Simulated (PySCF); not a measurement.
# C6H11N: a tour of settings

Aim: see how C6H11N (`CC(C)=NC1CC1`) answers to the choice of functional, basis, grid and SCF options, and what happens with inputs that are wrong on purpose.

Programs: PySCF 2.14.0, with density-fitted response routines of our own. Each step states its level of theory. These are calculated values for one molecule, in the gas phase or a continuum, unless marked as measured. Atoms are numbered from 0 throughout.

## Step 1: Starting geometry

18 atoms, charge 0, multiplicity 1; geometry from: GFN2-xTB.

Bonds of the start (Å): C0–C1 1.50, C1–C2 1.51, C1–N3 1.26, N3–C4 1.40, C4–C5 1.51, C5–C6 1.49, C6–C4 1.51, C0–H7 1.09, C0–H8 1.09, C0–H9 1.09, C2–H10 1.09, C2–H11 1.09, C2–H12 1.09, C4–H13 1.09, C5–H14 1.08, C5–H15 1.08, C6–H16 1.08, C6–H17 1.08.

## Step 2: J couplings: wB97X-D/6-31G*

What the job is given:

```
{"job": {"kind": "j", "xc": "wB97X-D", "basis": "6-31G*", "scf": {"aux": "def2-qzvpp-jkfit"}}, "charge": 0, "multiplicity": 1}
C     -2.402186     0.733171     0.130204
C     -1.141700    -0.043250    -0.095165
C     -1.318578    -1.430236    -0.668528
N     -0.049645     0.514378     0.201457
C      1.209442    -0.083269     0.042010
C      2.243785     0.282681     1.077171
C      2.342271     0.853047    -0.297056
H     -2.168792     1.708095     0.546899
H     -3.055582     0.193187     0.814124
H     -2.932672     0.859205    -0.812879
H     -2.371630    -1.653409    -0.812044
H     -0.808077    -1.507796    -1.628194
H     -0.889159    -2.174413     0.001608
H      1.263682    -1.090273    -0.373048
H      2.945596    -0.478993     1.380572
H      1.922339     0.939571     1.869258
H      2.088613     1.892683    -0.428123
H      3.113536     0.491940    -0.959921
```

Level: wB97X-D/6-31G* indirect spin-spin coupling, non-relativistic, gas phase.

Command:

```sh
OMP_NUM_THREADS=1 python probes_run.py task.json out
```

One launch serves the whole session: the jobs run in the order shown.

The log of the run:

```text
final grid: 137336 points
cycle   1  E = -289.8152589384  dE =  1.220e+00  |g| = 4.209e-01  |ddm| = 3.826e+00
cycle   2  E = -289.8231650828  dE = -7.906e-03  |g| = 4.393e-01  |ddm| = 8.066e-01
cycle   3  E = -289.8627386640  dE = -3.957e-02  |g| = 6.720e-02  |ddm| = 4.171e-01
cycle   4  E = -289.8637415511  dE = -1.003e-03  |g| = 3.006e-02  |ddm| = 7.638e-02
cycle   5  E = -289.8639650897  dE = -2.235e-04  |g| = 4.337e-03  |ddm| = 3.563e-02
cycle   6  E = -289.8639712695  dE = -6.180e-06  |g| = 1.901e-03  |ddm| = 8.296e-03
cycle   7  E = -289.8639724500  dE = -1.180e-06  |g| = 6.069e-04  |ddm| = 3.737e-03
cycle   8  E = -289.8639725812  dE = -1.312e-07  |g| = 1.014e-04  |ddm| = 1.475e-03
cycle   9  E = -289.8639725850  dE = -3.771e-09  |g| = 2.318e-05  |ddm| = 2.241e-04
cycle  10  E = -289.8639725852  dE = -2.076e-10  |g| = 9.117e-06  |ddm| = 4.933e-05
converged SCF energy = -289.8639725852

Indirect spin-spin couplings (Hz)
  i      j    bonds     total        FC       PSO       DSO        SD
  0 C    1 C    1     60.073    60.934    -1.100     0.239         -
  0 C    2 C    2      7.493     7.660    -0.155    -0.012         -
  0 C    3 N    2     -9.479    -9.741     0.286     0.005    -0.030
  0 C    4 C    3      7.293     7.342     0.024    -0.074         -
  0 C    5 C    4     -0.686    -0.677     0.039    -0.048         -
  0 C    6 C    4     -0.675    -0.666     0.039    -0.048         -
  0 C    7 H    1    137.276   135.803     0.740     0.733         -
  0 C    8 H    1    130.195   128.448     1.013     0.735         -
  0 C    9 H    1    129.939   128.189     1.014     0.735         -
  0 C   10 H    3      2.889     2.798    -0.049     0.139         -
  0 C   11 H    3      1.713     1.844     0.182    -0.313         -
  0 C   12 H    3      1.840     1.974     0.188    -0.323         -
  1 C    2 C    1     47.031    47.719    -0.934     0.245         -
  1 C    3 N    1    -18.734   -23.500     6.595    -0.102    -1.727
  1 C    4 C    2     -1.058    -0.690    -0.342    -0.025         -
  1 C    5 C    3      4.245     4.331    -0.012    -0.074         -
  1 C    6 C    3      4.295     4.382    -0.012    -0.075         -
  1 C    7 H    2     -5.282    -4.979    -0.242    -0.061         -
  1 C    8 H    2     -6.860    -6.764    -0.090    -0.005         -
  1 C    9 H    2     -6.961    -6.872    -0.086    -0.002         -
  1 C   10 H    2     -2.809    -2.552    -0.249    -0.009         -
  1 C   11 H    2     -6.664    -6.656    -0.021     0.012         -
  1 C   12 H    2     -6.604    -6.585    -0.028     0.009         -
  1 C   13 H    3      4.509     4.896    -0.444     0.057         -
  1 C   14 H    4      0.422     0.572     0.146    -0.297         -
  1 C   15 H    4     -0.349    -0.273     0.133    -0.209         -
  1 C   16 H    4     -0.359    -0.281     0.135    -0.213         -
  1 C   17 H    4      0.424     0.574     0.149    -0.299         -
  2 C    3 N    2      2.407     1.971     0.471     0.018    -0.052
  2 C    4 C    3      6.287     6.356    -0.104     0.035         -
  2 C    5 C    4     -0.562    -0.547     0.028    -0.043         -
  2 C    6 C    4     -0.551    -0.536     0.028    -0.043         -
  2 C    7 H    3      5.476     5.661     0.273    -0.458         -
  2 C    8 H    3      1.210     1.218     0.009    -0.017         -
  2 C    9 H    3      1.167     1.176     0.010    -0.019         -
  2 C   10 H    1    135.168   133.468     0.965     0.735         -
  2 C   11 H    1    132.108   130.336     1.018     0.754         -
  2 C   12 H    1    132.455   130.686     1.014     0.754         -
  2 C   13 H    4      0.260     0.036    -0.129     0.353         -
  3 N    4 C    1    -10.593   -11.381     1.211    -0.122    -0.300
  3 N    5 C    2     -1.746    -1.784     0.154    -0.007    -0.109
  3 N    6 C    2     -1.872    -1.910     0.154    -0.007    -0.109
  3 N    7 H    3     -2.180    -2.392     0.282    -0.087     0.016
  3 N    8 H    3     -3.246    -3.496     0.091     0.138     0.022
  3 N    9 H    3     -3.216    -3.460     0.091     0.135     0.018
  3 N   10 H    3     -0.581    -0.876     0.063     0.202     0.029
  3 N   11 H    3     -2.093    -2.251     0.109     0.047     0.002
  3 N   12 H    3     -2.016    -2.184     0.117     0.045     0.006
  3 N   13 H    2      0.702     0.485     0.151     0.086    -0.020
  3 N   14 H    3     -0.948    -1.081    -0.004     0.153    -0.015
  3 N   15 H    3     -2.359    -2.397     0.128    -0.091     0.001
  3 N   16 H    3     -2.328    -2.368     0.132    -0.090    -0.002
  3 N   17 H    3     -0.976    -1.111    -0.003     0.153    -0.015
  4 C    5 C    1     26.565    26.976    -0.641     0.230         -
  4 C    6 C    1     26.445    26.859    -0.643     0.230         -
  4 C    7 H    4     -0.185    -0.090     0.127    -0.223         -
  4 C    8 H    4     -1.100    -0.990     0.160    -0.270         -
  4 C    9 H    4     -1.173    -1.064     0.158    -0.267         -
  4 C   10 H    4      1.349     1.499     0.136    -0.286         -
  4 C   11 H    4     -0.777    -0.829    -0.166     0.219         -
  4 C   12 H    4     -0.740    -0.799    -0.171     0.230         -
  4 C   13 H    1    154.020   152.496     0.243     1.281         -
  4 C   14 H    2     -0.929    -0.895     0.176    -0.209         -
  4 C   15 H    2     -2.516    -2.520     0.200    -0.196         -
  4 C   16 H    2     -2.521    -2.525     0.201    -0.197         -
  4 C   17 H    2     -0.944    -0.911     0.176    -0.209         -
  5 C    6 C    1     22.694    23.299    -0.788     0.184         -
  5 C    8 H    5      1.614     1.670     0.111    -0.167         -
  5 C    9 H    5      1.450     1.535     0.157    -0.242         -
  5 C   11 H    5      0.813     0.878     0.115    -0.180         -
  5 C   12 H    5      1.199     1.217     0.020    -0.038         -
  5 C   13 H    2      0.444     0.484     0.198    -0.238         -
  5 C   14 H    1    156.778   155.281     0.625     0.873         -
  5 C   15 H    1    162.340   160.956     0.481     0.903         -
  5 C   16 H    2     -1.811    -1.717     0.232    -0.325         -
  5 C   17 H    2     -1.994    -1.912     0.278    -0.359         -
  6 C    8 H    5      1.367     1.453     0.157    -0.242         -
  6 C    9 H    5      1.601     1.657     0.111    -0.166         -
  6 C   11 H    5      1.216     1.236     0.025    -0.045         -
  6 C   12 H    5      0.740     0.804     0.114    -0.178         -
  6 C   13 H    2      0.523     0.563     0.197    -0.237         -
  6 C   14 H    2     -2.054    -1.972     0.278    -0.360         -
  6 C   15 H    2     -1.786    -1.692     0.230    -0.323         -
  6 C   16 H    1    162.522   161.139     0.480     0.902         -
  6 C   17 H    1    156.906   155.406     0.627     0.873         -
  7 H    8 H    2    -13.890   -12.726     1.386    -2.550         -
  7 H    9 H    2    -14.081   -12.920     1.386    -2.548         -
  7 H   10 H    4      0.702     1.364     0.978    -1.640         -
  7 H   11 H    4     -0.270     0.398     0.974    -1.642         -
  7 H   13 H    5     -0.487     0.018     0.777    -1.282         -
  7 H   14 H    6     -0.286     0.015     0.505    -0.806         -
  7 H   17 H    6     -0.284     0.017     0.504    -0.805         -
  8 H    9 H    2    -18.456   -17.470     1.455    -2.441         -
  8 H   10 H    4      0.334     0.032    -0.734     1.036         -
  8 H   11 H    4     -1.521    -0.863     0.926    -1.585         -
  8 H   12 H    4     -1.835    -1.574     0.165    -0.426         -
  8 H   13 H    5     -0.386     0.002     0.582    -0.970         -
  8 H   15 H    6     -0.409    -0.262     0.187    -0.334         -
  8 H   16 H    6     -0.462    -0.161     0.470    -0.770         -
  8 H   17 H    6     -0.188     0.189     0.607    -0.985         -
  9 H   10 H    4      0.298     0.026    -0.692     0.965         -
  9 H   11 H    4     -1.871    -1.631     0.124    -0.364         -
  9 H   12 H    4     -1.503    -0.837     0.940    -1.606         -
  9 H   13 H    5     -0.367     0.017     0.574    -0.958         -
  9 H   14 H    6     -0.176     0.202     0.607    -0.985         -
  9 H   15 H    6     -0.475    -0.175     0.471    -0.771         -
  9 H   16 H    6     -0.410    -0.263     0.185    -0.332         -
 10 H   11 H    2    -14.431   -13.339     1.360    -2.452         -
 10 H   12 H    2    -14.296   -13.202     1.356    -2.450         -
 10 H   13 H    5     -0.429    -0.027     0.597    -0.999         -
 10 H   14 H    6     -0.254     0.106     0.540    -0.900         -
 10 H   15 H    6     -0.316     0.066     0.572    -0.953         -
 10 H   16 H    6     -0.318     0.067     0.579    -0.964         -
 10 H   17 H    6     -0.268     0.095     0.546    -0.909         -
 11 H   12 H    2    -18.596   -17.643     1.341    -2.294         -
 11 H   13 H    5      0.561    -0.130    -1.329     2.020         -
 11 H   14 H    6      0.268     0.487     0.328    -0.547         -
 11 H   15 H    6     -0.473    -0.100     0.609    -0.981         -
 11 H   16 H    6     -0.352    -0.151     0.242    -0.443         -
 12 H   13 H    5      0.576    -0.137    -1.361     2.074         -
 12 H   15 H    6     -0.344    -0.148     0.232    -0.428         -
 12 H   16 H    6     -0.463    -0.092     0.608    -0.978         -
 12 H   17 H    6      0.258     0.473     0.324    -0.538         -
 13 H   14 H    3      5.907     6.055    -0.098    -0.051         -
 13 H   15 H    3      1.596     2.642     1.563    -2.609         -
 13 H   16 H    3      1.594     2.639     1.561    -2.606         -
 13 H   17 H    3      5.889     6.036    -0.100    -0.047         -
 14 H   15 H    2     -7.762    -6.500     1.662    -2.924         -
 14 H   16 H    3      4.582     5.714     1.666    -2.798         -
 14 H   17 H    3      8.145     8.452     0.168    -0.475         -
 15 H   16 H    3      8.880     9.098     0.008    -0.225         -
 15 H   17 H    3      4.605     5.737     1.667    -2.799         -
 16 H   17 H    2     -7.671    -6.411     1.660    -2.920         -
```

It took 24 s on 1 thread of Intel Xeon Platinum 8488C, shared host; peak memory 0.73 GiB.

The basis is not made for couplings: without tight functions at the nuclei these values are rough.

Beyond four bonds or across contacts, the largest of 1 Hz or more: C5–H8 1.6 Hz, C6–H9 1.6 Hz, C5–H9 1.4 Hz, C6–H8 1.4 Hz.

A choice of the couplings up to four bonds, sorted by the number of bonds, with means over like pairs; isotopes 13C, 1H, 15N:

```csv
pair,bonds,J (Hz),Fermi contact (Hz),dihedral (°)
C5–H15,1,162.4,161.0,–
C5–H14,1,156.8,155.3,–
C4–H13,1,154.0,152.5,–
C2–H10,1,133.2,131.5,–
C0–H7,1,132.5,130.8,–
C0–C1,1,60.1,60.9,–
C1–C2,1,47.0,47.7,–
C4–C5,1,26.5,26.9,–
C5–C6,1,22.7,23.3,–
H10–H11,2,-15.8,-14.7,–
H7–H8,2,-15.5,-14.4,–
C0–N3,2,-9.5,-9.7,–
H14–H15,2,-7.7,-6.5,–
C0–C2,2,7.5,7.7,–
C1–H7,2,-6.4,-6.2,–
C1–H10,2,-5.4,-5.3,–
C4–H15,2,-2.5,-2.5,–
C2–N3,2,2.4,2.0,–
H15–H16,3,8.9,9.1,0
H14–H17,3,8.1,8.5,0
C0–C4,3,7.3,7.3,-180
C2–C4,3,6.3,6.4,0
H13–H14,3,5.9,6.0,-3
H14–H16,3,4.6,5.7,-146
C1–H13,3,4.5,4.9,1
C1–C5,3,4.3,4.4,-146
N3–H7,3,-2.9,-3.1,–
```

The spin-dipole term was solved for some atoms only; pairs without it lack that part.

Quadrupole couplings from the field gradients of the same density:

```csv
atom,isotope,eQq/h (MHz),η
N3,14N,-4.562,0.18
```

## Step 3: Excited states and response: PBE0/def2-SVPD

Same as in step 2 but for these lines:

```diff
@@ -1,2 +1,2 @@
-{"job": {"kind": "j", "xc": "wB97X-D", "basis": "6-31G*", "scf": {"aux": "def2-qzvpp-jkfit"}}, "charge": 0, "multiplicity": 1}
+{"job": {"kind": "uv", "xc": "PBE0", "basis": "def2-SVPD", "nstates": 6, "ntriplets": 5, "tda": true, "scf": {"max_cycle": 3}}, "charge": 0, "multiplicity": 1}
 C     -2.402186     0.733171     0.130204
```

Method: TDA PBE0/def2-SVPD, vertical, gas phase, core orbitals frozen in the response.

The log of the run:

```text
final grid: 137336 points
cycle   1  E = -289.3740584520  dE =  8.598e-01  |g| = 4.411e-01  |ddm| = 6.954e+00
cycle   2  E = -289.3415902713  dE =  3.247e-02  |g| = 5.988e-01  |ddm| = 2.388e+00
cycle   3  E = -289.4238324520  dE = -8.224e-02  |g| = 1.337e-01  |ddm| = 1.651e+00
SCF not converged, last energy = -289.4238324520
```

It took 9.1 s on 1 thread of Intel Xeon Platinum 8488C, shared host; peak memory 0.79 GiB.

Diagnosis: The cap of 3 cycles ended the SCF at a gradient of 1.3e-01. The remedy is to raise the cap. Numbers printed on the way are no properties of the molecule.

## Step 4: NMR shieldings: OLYP/pcseg-1

Same as in step 3 but for these lines:

```diff
@@ -1,2 +1,2 @@
-{"job": {"kind": "uv", "xc": "PBE0", "basis": "def2-SVPD", "nstates": 6, "ntriplets": 5, "tda": true, "scf": {"max_cycle": 3}}, "charge": 0, "multiplicity": 1}
+{"job": {"kind": "nmr", "xc": "OLYP", "basis": "pcseg-1", "pop": false, "scf": {"conv": 1e-06}}, "charge": 0, "multiplicity": 1}
 C     -2.402186     0.733171     0.130204
```

With the program's defaults for keys left out, this is: GIAO OLYP/pcseg-1 NMR shielding, non-relativistic, gas phase.

The log of the run:

```text
final grid: 137336 points
cycle   1  E = -289.6911483229  dE =  6.784e-01  |g| = 5.715e-01  |ddm| = 4.178e+00
cycle   2  E = -289.5339428047  dE =  1.572e-01  |g| = 9.646e-01  |ddm| = 2.197e+00
cycle   3  E = -289.7686440375  dE = -2.347e-01  |g| = 2.674e-01  |ddm| = 1.567e+00
cycle   4  E = -289.7857457634  dE = -1.710e-02  |g| = 3.816e-02  |ddm| = 2.911e-01
cycle   5  E = -289.7860740424  dE = -3.283e-04  |g| = 8.661e-03  |ddm| = 4.376e-02
cycle   6  E = -289.7860868326  dE = -1.279e-05  |g| = 4.716e-03  |ddm| = 1.444e-02
cycle   7  E = -289.7860925809  dE = -5.748e-06  |g| = 8.075e-04  |ddm| = 5.911e-03
cycle   8  E = -289.7860927302  dE = -1.493e-07  |g| = 3.356e-04  |ddm| = 1.560e-03
converged SCF energy = -289.7860927302

GIAO shielding tensors (ppm)
atom      isotropic    diamagn.    paramagn.     s11        s22        s33       span
  0 C      157.715     248.827     -91.111    130.589    150.794    191.762     61.173
  1 C       32.999     258.153    -225.153    -52.702     21.588    130.112    182.815
  2 C      173.438     250.584     -77.146    161.371    169.034    189.910     28.539
  3 N      -73.080     332.517    -405.597   -321.519    -95.361    197.639    519.157
  4 C      153.919     243.754     -89.835    113.768    141.149    206.840     93.071
  5 C      176.496     252.813     -76.317    147.182    179.062    203.244     56.063
  6 C      176.397     252.844     -76.447    146.961    179.021    203.210     56.249
  7 H       29.953      30.809      -0.855     26.538     29.157     34.165      7.627
  8 H       29.747      29.673       0.074     26.944     28.514     33.782      6.838
  9 H       29.731      29.652       0.080     26.965     28.461     33.768      6.802
 10 H       30.197      30.407      -0.210     26.456     30.227     33.908      7.452
 11 H       29.871      31.433      -1.562     25.718     29.274     34.621      8.903
 12 H       29.856      31.496      -1.639     25.655     29.371     34.543      8.887
 13 H       29.077      33.284      -4.206     22.696     29.965     34.570     11.874
 14 H       30.955      31.189      -0.234     25.843     27.567     39.455     13.612
 15 H       30.983      31.949      -0.965     25.729     28.535     38.686     12.956
 16 H       30.970      31.940      -0.970     25.711     28.525     38.674     12.963
 17 H       30.960      31.183      -0.223     25.831     27.585     39.464     13.633
```

Run time: 26 s. Hardware: 1 thread of Intel Xeon Platinum 8488C, shared host; peak memory 0.63 GiB.

Shifts follow as δ = σ(reference) − σ, with reference shieldings (ppm) from runs at the same level and on the same kind of geometry: ¹H TMS 31.90, ¹³C TMS 191.8, ¹⁵N NH3 268.3. The references are single molecules in the gas phase, so shifts against H2O, NH3, PH3, H3PO4 or CFCl3 are not on the usual liquid scales and can be off by tens of ppm. Atoms listed in one row are averaged.

```csv
atoms,environment,σ (ppm),δ (ppm)
C1,C=N carbon,33.0,158.8
C4,three-membered-ring carbon,153.9,37.9
C0,methyl carbon,157.7,34.1
C2,methyl carbon,173.4,18.4
"C5, C6",three-membered-ring carbon,176.4,15.4
H13,hydrogen on a three-membered-ring carbon,29.08,2.82
"H7, H8, H9",hydrogen on a methyl carbon,29.81,2.09
"H10, H11, H12",hydrogen on a methyl carbon,29.97,1.93
"H14, H17",hydrogen on a three-membered-ring carbon,30.96,0.94
"H15, H16",hydrogen on a three-membered-ring carbon,30.98,0.92
N3,imine nitrogen,-73.1,341.4
```

Ring of atoms C4, C5, C6: NICS(0) -40.5, NICS(1) -7.2, NICS(1)zz -20.8 ppm (means of both faces). The ring holds saturated atoms, so no π current runs round it: these values come from its σ bonds, any local π bonds and neighbouring rings, and say nothing of aromaticity.

In rings of three or four atoms NICS is ruled by the nearby σ bonds, so it says little on aromaticity.

The fields below are evaluated on a grid from the run's orbitals.

Frontier orbitals at OLYP/pcseg-1, with the share of their density that lies nearest to each atom:

```csv
orbital,energy (eV),lies on
HOMO,-5.23,N3 62 %; H13 7 %
LUMO,-0.51,C1 37 %; N3 29 %
```

ELF in a plane through or near 8 of the atoms.

Ten even steps from ' ' (0.00) to '@' (1.00):
```
                                                        
                                                        
                                                        
                                ::++##++..              
                                %%@@@@@@**              
                        --==..  %%@@@@@@**..            
                      ..%%@@##  ::%%@@##++--..          
          ..::::..    ::%%@@%%::..++--@@==++::          
        ..--**##++::..::##++++**==%%##..++++::          
        ..--##%%##**==--%%==**##%%--##==::..            
          ..--++++++==##****++++::==++..                
                  ==##%%##::  ==%%%%**##@@%%==          
                  **@@@@@@--  --==--==@@@@@@@@::        
                  ##@@@@@@::  ==**--::@@@@@@@@::        
                  ==@@@@**    ::++++--==%%%%++          
                    ::::        ......  ....            
                                                        
                                                        
                                                        
                                                        
```
The map spans 11.2 Å across and 9.5 Å up, centred on the molecule. Atoms in the plane (x, y in Å): C0 (2.2, 1.1), C1 (1.1, 0.1), C2 (1.6, -1.3), N3 (0.0, 0.6), C4 (-1.2, -0.3), H7 (1.8, 2.1), H10 (2.7, -1.4), H13 (-1.0, -1.4).

log10 of the density (e/Å³) in the same plane.

Ten even steps from '0' (-4.0) to '9' (1.8):
```
0000000000000000000000000000
0000000000000000000000000000
0000000000000001122211000000
0000000000000012333332100000
0000011221112223455543221000
0000122333233444567654322100
0002234444445555567765432100
0012345555456766567976533100
0013345666567877677776533100
0023456777777777987655432100
0023345667897667776544322100
0012344556776556777665422000
0002233445676546798776432000
0001122345666546777765432000
0000001223444345665554321000
0000000112333334444433210000
0000000001111122333221100000
0000000000000011121110000000
0000000000000000000000000000
0000000000000000000000000000
```
The map spans 11.2 Å across and 9.5 Å up, centred on the molecule. Atoms in the plane (x, y in Å): C0 (2.2, 1.1), C1 (1.1, 0.1), C2 (1.6, -1.3), N3 (0.0, 0.6), C4 (-1.2, -0.3), H7 (1.8, 2.1), H10 (2.7, -1.4), H13 (-1.0, -1.4).

On the surface of density 0.002 e/bohr³ the electrostatic potential runs from -1.57 V near N3 to 0.71 V near H10.

(Part 1 of 2 ends here.)
